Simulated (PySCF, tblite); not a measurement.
# C5H11BrSSi: geometry, infrared bands and NMR shifts

Aim: predict the infrared bands and NMR shifts of C5H11BrSSi (`C[Si@@H](Br)SC1(C)CC1`).

Programs: tblite 0.8.0 and PySCF 2.14.0, with density-fitted response routines of our own. Each step states its level of theory. These are calculated values for one molecule in the gas phase, unless marked as measured. Atoms count from 0, in the outputs and in this text.

## Step 1: The starting structure

19 atoms, charge 0, multiplicity 1; geometry from: force field or distance geometry start.

Bonds of the start (Å): C0–Si1 1.86, Si1–Br2 2.20, Si1–S3 2.15, S3–C4 1.75, C4–C5 1.51, C4–C6 1.52, C6–C7 1.50, C7–C4 1.51, C0–H8 1.09, C0–H9 1.10, C0–H10 1.09, Si1–H11 1.48, C5–H12 1.11, C5–H13 1.10, C5–H14 1.10, C6–H15 1.07, C6–H16 1.08, C7–H17 1.09, C7–H18 1.09.

## Step 2: Optimising the geometry with GFN2-xTB

Job settings and geometry (Å):

```
{"job": {"kind": "relax", "xc": "GFN2-xTB", "basis": "xTB"}, "charge": 0, "multiplicity": 1}
C      3.488000    -0.081000     0.694300
Si     1.863200     0.427800    -0.056600
Br     1.998300     0.221400    -2.244100
S      0.315600    -0.852000     0.706600
C     -1.209800    -0.235600     0.107600
C     -1.656100     1.080000     0.692600
C     -1.626400    -0.561800    -1.319500
C     -2.292100    -1.250700    -0.162200
H      4.301100     0.551500     0.334900
H      3.453500     0.006400     1.790700
H      3.728600    -1.116500     0.448400
H      1.539100     1.826500     0.302000
H     -1.675100     1.031100     1.799500
H     -0.983000     1.896600     0.392600
H     -2.663600     1.360700     0.366300
H     -0.979900    -1.165300    -1.929600
H     -2.198300     0.172900    -1.868300
H     -3.327900    -0.997300     0.053900
H     -2.085100    -2.305400    -0.010400
```

Command:

```console
$ OMP_NUM_THREADS=1 python probes_run.py task.json out
```

This one command runs all jobs of the session in turn.

Standard output:

```text
step      E/eV     max force
  0    -691.61002    1.859
  1    -691.68732    0.483
  2    -691.70231    0.209
  3    -691.70707    0.208
  4    -691.71362    0.206
  5    -691.71882    0.190
  6    -691.72264    0.167
  7    -691.72539    0.131
  8    -691.72758    0.110
  9    -691.72933    0.113
 10    -691.73064    0.087
 11    -691.73153    0.064
 12    -691.73216    0.059
 13    -691.73269    0.072
 14    -691.73324    0.076
 15    -691.73384    0.058
 16    -691.73445    0.056
 17    -691.73498    0.056
 18    -691.73546    0.055
 19    -691.73596    0.059
 20    -691.73656    0.060
 21    -691.73725    0.056
 22    -691.73799    0.058
 23    -691.73870    0.063
 24    -691.73926    0.069
 25    -691.73964    0.048
 26    -691.73986    0.031
 27    -691.74001    0.029
 28    -691.74013    0.034
 29    -691.74027    0.036
 30    -691.74044    0.033
 31    -691.74064    0.033
 32    -691.74082    0.029
 33    -691.74096    0.033
 34    -691.74108    0.034
 35    -691.74121    0.036
 36    -691.74137    0.033
 37    -691.74156    0.029
 38    -691.74174    0.031
 39    -691.74192    0.032
 40    -691.74207    0.032
 41    -691.74220    0.033
 42    -691.74229    0.022
 43    -691.74239    0.027
 44    -691.74252    0.031
 45    -691.74265    0.032
 46    -691.74276    0.025
 47    -691.74283    0.018
 48    -691.74289    0.018
 49    -691.74295    0.021
 50    -691.74301    0.019
 51    -691.74306    0.017
 52    -691.74312    0.023
 53    -691.74321    0.027
 54    -691.74334    0.033
 55    -691.74346    0.030
 56    -691.74354    0.021
 57    -691.74360    0.019
 58    -691.74366    0.023
 59    -691.74374    0.023
 60    -691.74381    0.018
 61    -691.74386    0.019
 62    -691.74391    0.017
 63    -691.74397    0.021
 64    -691.74405    0.026
 65    -691.74413    0.021
 66    -691.74419    0.021
 67    -691.74426    0.019
 68    -691.74436    0.025
 69    -691.74450    0.032
 70    -691.74465    0.032
 71    -691.74478    0.027
 72    -691.74488    0.028
 73    -691.74500    0.035
 74    -691.74519    0.040
 75    -691.74543    0.046
 76    -691.74565    0.036
 77    -691.74577    0.023
 78    -691.74584    0.024
 79    -691.74592    0.025
 80    -691.74604    0.030
 81    -691.74621    0.038
 82    -691.74645    0.052
 83    -691.74674    0.053
 84    -691.74708    0.051
 85    -691.74743    0.044
 86    -691.74774    0.038
 87    -691.74798    0.040
 88    -691.74810    0.036
 89    -691.74822    0.036
 90    -691.74831    0.024
 91    -691.74852    0.033
 92    -691.74861    0.033
 93    -691.74876    0.026
 94    -691.74884    0.023
 95    -691.74894    0.023
 96    -691.74906    0.035
 97    -691.74925    0.045
 98    -691.74950    0.043
 99    -691.74981    0.043
100    -691.75014    0.045
101    -691.75039    0.057
102    -691.75077    0.048
103    -691.75114    0.034
104    -691.75148    0.032
105    -691.75173    0.041
106    -691.75207    0.048
107    -691.75246    0.049
108    -691.75290    0.044
109    -691.75328    0.034
110    -691.75359    0.032
111    -691.75386    0.034
112    -691.75416    0.054
113    -691.75458    0.053
114    -691.75522    0.067
115    -691.75597    0.060
116    -691.75639    0.049
117    -691.75669    0.033
118    -691.75687    0.026
119    -691.75701    0.023
120    -691.75710    0.022
121    -691.75715    0.014
122    -691.75719    0.015
123    -691.75725    0.015
124    -691.75731    0.023
125    -691.75738    0.024
126    -691.75744    0.014
127    -691.75747    0.010
128    -691.75749    0.009
```

The steps of the relaxation: (not every step is listed)

```csv
step,energy from step 0 (eV),largest force (eV/Å)
0,0.0000,1.8588
1,-0.0773,0.4835
2,-0.0923,0.2089
3,-0.0971,0.2079
4,-0.1036,0.2059
5,-0.1088,0.1899
6,-0.1126,0.1674
7,-0.1154,0.1305
8,-0.1176,0.1097
19,-0.1259,0.0589
30,-0.1304,0.0332
41,-0.1322,0.0330
52,-0.1331,0.0233
63,-0.1340,0.0206
74,-0.1352,0.0401
85,-0.1374,0.0439
96,-0.1390,0.0354
107,-0.1424,0.0493
118,-0.1469,0.0257
123,-0.1472,0.0148
124,-0.1473,0.0227
125,-0.1474,0.0239
126,-0.1474,0.0144
127,-0.1475,0.0102
128,-0.1475,0.0087
```

Close pairs (by a distance rule), those that changed most:

```csv
bond,before (Å),after (Å),change (Å)
S3–C4,1.751,1.817,+0.066
Si1–Br2,2.201,2.234,+0.032
C4–C6,1.522,1.498,-0.024
C0–Si1,1.861,1.885,+0.024
Si1–H11,1.480,1.456,-0.023
C5–H12,1.108,1.089,-0.019
C0–H9,1.100,1.085,-0.015
C5–H13,1.100,1.090,-0.010
```

The end geometry stands in the next job.

## Step 3: Infrared spectrum with GFN2-xTB

Job settings and geometry (Å):

```
{"job": {"kind": "ir", "xc": "GFN2-xTB", "basis": "xTB"}, "charge": 0, "multiplicity": 1}
C      3.451223    -0.215323     0.534927
Si     1.759333     0.569567     0.264548
Br     1.494077     0.949944    -1.920340
S      0.259756    -0.778234     0.992764
C     -1.239036    -0.220520     0.129962
C     -1.679614     1.168033     0.508680
C     -1.458001    -0.736711    -1.258706
C     -2.258547    -1.290547    -0.117963
H      4.227347     0.385776     0.070666
H      3.672531    -0.289257     1.594787
H      3.503443    -1.216668     0.114531
H      1.617731     1.891458     0.859312
H     -1.753371     1.260703     1.591595
H     -0.974763     1.914972     0.142719
H     -2.654345     1.378874     0.074153
H     -0.703548    -1.369645    -1.700510
H     -1.936889    -0.077679    -1.967366
H     -3.301030    -1.022740    -0.030325
H     -2.036099    -2.292754     0.215253
```

Standard output:

```text
mode    cm-1     km/mol
  1      30.6      4.25
  2      69.7      0.37
  3      77.2      2.22
  4      92.6      0.30
  5     138.0      2.31
  6     145.1      6.42
  7     171.3      3.85
  8     191.5     15.63
  9     277.2      3.40
 10     295.1      3.40
 11     324.1      2.61
 12     376.4     16.89
 13     395.1      2.80
 14     527.1     58.98
 15     574.1      4.97
 16     633.1    143.37
 17     671.1    206.51
 18     781.0     92.61
 19     794.3      0.86
 20     827.0    140.17
 21     838.8    141.26
 22     859.2      5.30
 23     906.5      0.04
 24     948.0      2.76
 25     956.8      1.45
 26    1059.8      3.49
 27    1074.1      1.70
 28    1099.7     10.32
 29    1102.4     10.54
 30    1140.8      0.69
 31    1192.8     25.81
 32    1363.9      1.40
 33    1374.6     24.97
 34    1411.7     11.89
 35    1430.3      1.99
 36    1466.5      0.25
 37    1471.8      1.10
 38    1478.4      4.29
 39    1484.4      2.83
 40    1488.9      1.09
 41    2302.5    211.77
 42    3000.8     36.18
 43    3017.4     12.98
 44    3027.5     20.35
 45    3031.3     13.06
 46    3042.2     22.09
 47    3049.4      7.71
 48    3084.3     19.04
 49    3089.0      8.40
 50    3096.3      6.53
 51    3109.6     29.79
```

Which atoms move in the most intense modes:

```csv
cm⁻¹,km/mol,atoms
527,59.0,"Si1 46 %, S3 42 %"
633,143.4,H11 89 %
671,206.5,H11 92 %
781,92.6,"C0 46 %, Si1 38 %"
827,140.2,"H9 44 %, H10 21 %, C0 16 %"
839,141.3,"H8 42 %, H10 25 %, C0 17 %"
2302,211.8,H11 97 %
3001,36.2,H13 87 %
```

## Step 4: NMR shieldings: PBE0/pcSseg-1

The job, as its differences from that of step 3:

```diff
@@ -1,2 +1,2 @@
-{"job": {"kind": "ir", "xc": "GFN2-xTB", "basis": "xTB"}, "charge": 0, "multiplicity": 1}
+{"job": {"kind": "nmr", "xc": "PBE0", "basis": "pcSseg-1"}, "charge": 0, "multiplicity": 1}
 C      3.451223    -0.215323     0.534927
```

Level: GIAO PBE0/pcSseg-1 NMR shielding, non-relativistic, gas phase.

Standard output:

```text
coarse grid: 73152 points
cycle   1  E = -3457.8649871978  dE = -3.275e-01  |g| = 8.062e-01  |ddm| = 4.053e+00
cycle   2  E = -3457.8618481660  dE =  3.139e-03  |g| = 5.750e-01  |ddm| = 9.397e-01
cycle   3  E = -3457.9235857258  dE = -6.174e-02  |g| = 1.471e-01  |ddm| = 6.560e-01
cycle   4  E = -3457.9291661456  dE = -5.580e-03  |g| = 3.058e-02  |ddm| = 1.883e-01
cycle   5  E = -3457.9293443588  dE = -1.782e-04  |g| = 8.174e-03  |ddm| = 3.984e-02
cycle   6  E = -3457.9293612635  dE = -1.690e-05  |g| = 1.392e-03  |ddm| = 9.789e-03
cycle   7  E = -3457.9293616466  dE = -3.830e-07  |g| = 7.282e-04  |ddm| = 2.248e-03
final grid: 151880 points
cycle   8  E = -3457.9293891215  dE =  8.549e-08  |g| = 1.065e-03  |ddm| = 2.818e-03
cycle   9  E = -3457.9293887334  dE =  3.881e-07  |g| = 1.623e-03  |ddm| = 2.997e-03
cycle  10  E = -3457.9293894186  dE = -6.852e-07  |g| = 8.485e-05  |ddm| = 1.813e-03
cycle  11  E = -3457.9293894202  dE = -1.678e-09  |g| = 6.770e-06  |ddm| = 7.411e-05
cycle  12  E = -3457.9293894203  dE = -2.001e-11  |g| = 2.820e-06  |ddm| = 1.085e-05
converged SCF energy = -3457.9293894203

GIAO shielding tensors (ppm)
atom      isotropic    diamagn.    paramagn.     s11        s22        s33       span
  0 C      182.771     253.246     -70.475    173.593    179.035    195.684     22.092
  1 Si     323.140     879.611    -556.471    257.016    352.919    359.486    102.470
  2 Br    2602.828    3127.974    -525.146   2445.403   2566.755   2796.327    350.923
  3 S      518.930    1060.687    -541.757    365.122    476.699    714.969    349.847
  4 C      158.871     251.599     -92.728    128.500    137.752    210.360     81.860
  5 C      157.718     246.097     -88.378    133.097    153.149    186.909     53.812
  6 C      165.199     251.376     -86.178    123.841    173.995    197.760     73.919
  7 C      169.882     256.513     -86.630    126.881    178.735    204.031     77.150
  8 H       30.986      27.448       3.538     25.666     28.987     38.306     12.640
  9 H       31.235      28.852       2.383     25.906     28.318     39.480     13.573
 10 H       30.894      30.447       0.447     26.600     29.465     36.617     10.016
 11 H       25.442      29.671      -4.229     21.693     23.351     31.282      9.589
 12 H       29.691      29.915      -0.225     25.708     26.876     36.489     10.781
 13 H       29.513      31.239      -1.726     23.900     30.621     34.017     10.116
 14 H       31.083      30.770       0.312     25.880     27.820     39.547     13.667
 15 H       30.534      32.327      -1.793     25.830     29.310     36.462     10.632
 16 H       30.836      32.397      -1.560     26.110     27.502     38.896     12.786
 17 H       31.115      32.419      -1.304     24.952     27.704     40.688     15.737
 18 H       30.827      32.599      -1.772     24.238     28.938     39.305     15.067
```

It took 2 min on 1 thread of Arm Neoverse N1, shared host; peak memory 1.1 GiB.

The references, computed at this level on geometries of the same kind, shield at (ppm): 1H TMS 31.72, 13C TMS 186.9, 29Si TMS 349.2, 33S CS2 504, 79Br HBr 2622. Their shielding less the atom's gives the shift. The references are single molecules in the gas phase. Atoms listed in one row are averaged.

```csv
atoms,environment,σ (ppm),δ (ppm),δ scaled to CDCl3
C5,methyl carbon,157.7,29.2,26.6
C4,three-membered-ring carbon,158.9,28.1,21.1
C6,three-membered-ring carbon,165.2,21.7,19.3
C7,three-membered-ring carbon,169.9,17.0,14.7
C0,methyl carbon bonded to Si,182.8,4.2,2.1
H11,"hydrogen on a silicon bonded to C, Br, S",25.44,6.28,–
"H12, H13, H14",hydrogen on a methyl carbon,30.10,1.62,1.63
H15,hydrogen on a three-membered-ring carbon,30.53,1.18,1.22
H18,hydrogen on a three-membered-ring carbon,30.83,0.89,0.94
H16,hydrogen on a three-membered-ring carbon,30.84,0.88,0.94
"H8, H9, H10",hydrogen on a methyl carbon bonded to Si,31.04,0.68,0.75
H17,hydrogen on a three-membered-ring carbon,31.11,0.60,0.67
Si1,"silicon bonded to C, Br, S, H",323.1,26.0,–
Br2,bromine bonded to Si,2603,19,–
S3,"sulfur bonded to C, Si",519,-15,–
```

The scaled column applies a straight-line fit of computed shieldings to shifts measured in CDCl3, with any fitted terms for Cl, Br or S neighbours (root-mean-square error 0.16 ppm for H, 1.9 ppm for C).

The run also stored atomic charges by several schemes (e):

```csv
atoms,Mulliken,IAO,Hirshfeld,ESP fit
C0,-0.62,-0.72,-0.21,-0.56
Si1,0.77,0.79,0.33,0.43
Br2,-0.37,-0.28,-0.10,-0.19
S3,-0.17,-0.18,-0.08,-0.29
C4,-0.61,-0.06,0.00,0.27
C5,-0.10,-0.41,-0.12,-0.45
C6,-0.11,-0.29,-0.10,-0.29
C7,-0.13,-0.29,-0.09,-0.35
```

Mayer bond orders: C0–Si1 0.98, Si1–Br2 0.89, Si1–S3 1.00, S3–C4 1.03, C4–C5 1.01, C4–C6 0.90, C6–C7 0.96, C7–C4 0.93.

Ring of atoms C4, C6, C7: NICS(0) -42.6, NICS(1) -8.0, NICS(1)zz -20.4 ppm (means of both faces).

In rings of three or four atoms NICS is ruled by the nearby σ bonds, so it says little on aromaticity.

The fields below are evaluated on a grid from the run's orbitals.

Frontier orbitals at PBE0/pcSseg-1, with the share of their density that lies nearest to each atom:

```csv
orbital,energy (eV),lies on
HOMO,-7.01,S3 69 %; C6 6 %
LUMO,-0.20,Si1 24 %; S3 22 %; Br2 16 %
```

ELF in a plane through or near 6 of the atoms.

Values, 10 rows by 14 columns:
```
0.00 0.00 0.00 0.00 0.00 0.00 0.00 0.00 0.00 0.00 0.00 0.00 0.00 0.00
0.00 0.00 0.00 0.00 0.01 0.15 0.00 0.00 0.01 0.01 0.00 0.00 0.00 0.00
0.00 0.00 0.00 0.00 0.88 1.00 0.10 0.28 0.27 0.20 0.18 0.00 0.00 0.00
0.00 0.00 0.01 0.01 0.68 1.00 0.26 0.45 0.18 0.95 0.95 0.00 0.00 0.00
0.00 0.00 0.32 0.34 0.58 0.58 0.48 0.15 0.93 0.37 0.03 0.00 0.00 0.00
0.00 0.02 0.70 0.22 0.90 0.17 0.79 0.63 0.22 0.38 0.96 0.67 0.00 0.00
0.00 0.00 0.12 0.95 0.77 0.11 0.66 0.14 0.28 0.58 0.79 0.35 0.00 0.00
0.00 0.00 0.04 0.97 0.83 0.01 0.27 0.01 0.06 0.31 0.08 0.00 0.00 0.00
0.00 0.00 0.00 0.01 0.00 0.00 0.00 0.00 0.00 0.01 0.00 0.00 0.00 0.00
0.00 0.00 0.00 0.00 0.00 0.00 0.00 0.00 0.00 0.00 0.00 0.00 0.00 0.00
```
The map spans 13.6 Å across and 9.1 Å up, centred on the molecule. Atoms in the plane (x, y in Å): C0 (-3.5, -0.4), Si1 (-1.8, 0.4), C4 (1.2, 0.0), C5 (1.5, 1.4), H10 (-3.4, -1.4), H11 (-1.8, 1.9).

On the surface of density 0.002 e/bohr³ the electrostatic potential runs from -0.80 V near S3 to 0.96 V near H9.

## Step 5: Results

```
                                                              quantity                                         value
                             strongest single infrared mode (GFN2-xTB)                         2302 cm⁻¹, 212 km/mol
                                          zero-point energy (GFN2-xTB)                                 92.1 kcal/mol
                                13C shifts against TMS (PBE0/pcSseg-1)               29.2, 28.1, 21.7, 17.0, 4.2 ppm
1H shifts against TMS (PBE0/pcSseg-1, means over atoms taken as alike)  6.28, 1.62, 1.18, 0.89, 0.88, 0.68, 0.60 ppm
                               29Si shifts against TMS (PBE0/pcSseg-1)                                      26.0 ppm
                               79Br shifts against HBr (PBE0/pcSseg-1)                                        19 ppm
                                33S shifts against CS2 (PBE0/pcSseg-1)                                       -15 ppm
                                 surface potential, least and greatest                            -0.80 V and 0.96 V
```

Over 128 steps the energy fell by 0.147 eV; of the close pairs, S3–C4 changed most, 1.751 to 1.817 Å. All 51 modes are real, so the xTB geometry is a minimum. The strongest single mode, at 2302 cm⁻¹, moves mainly H11. GFN2-xTB is a fitted tight-binding method: band positions and strengths are rough. Its intensities can rank the bands wrongly. Spin-orbit coupling is left out, which matters for shieldings and couplings at and beside the heavy atoms.
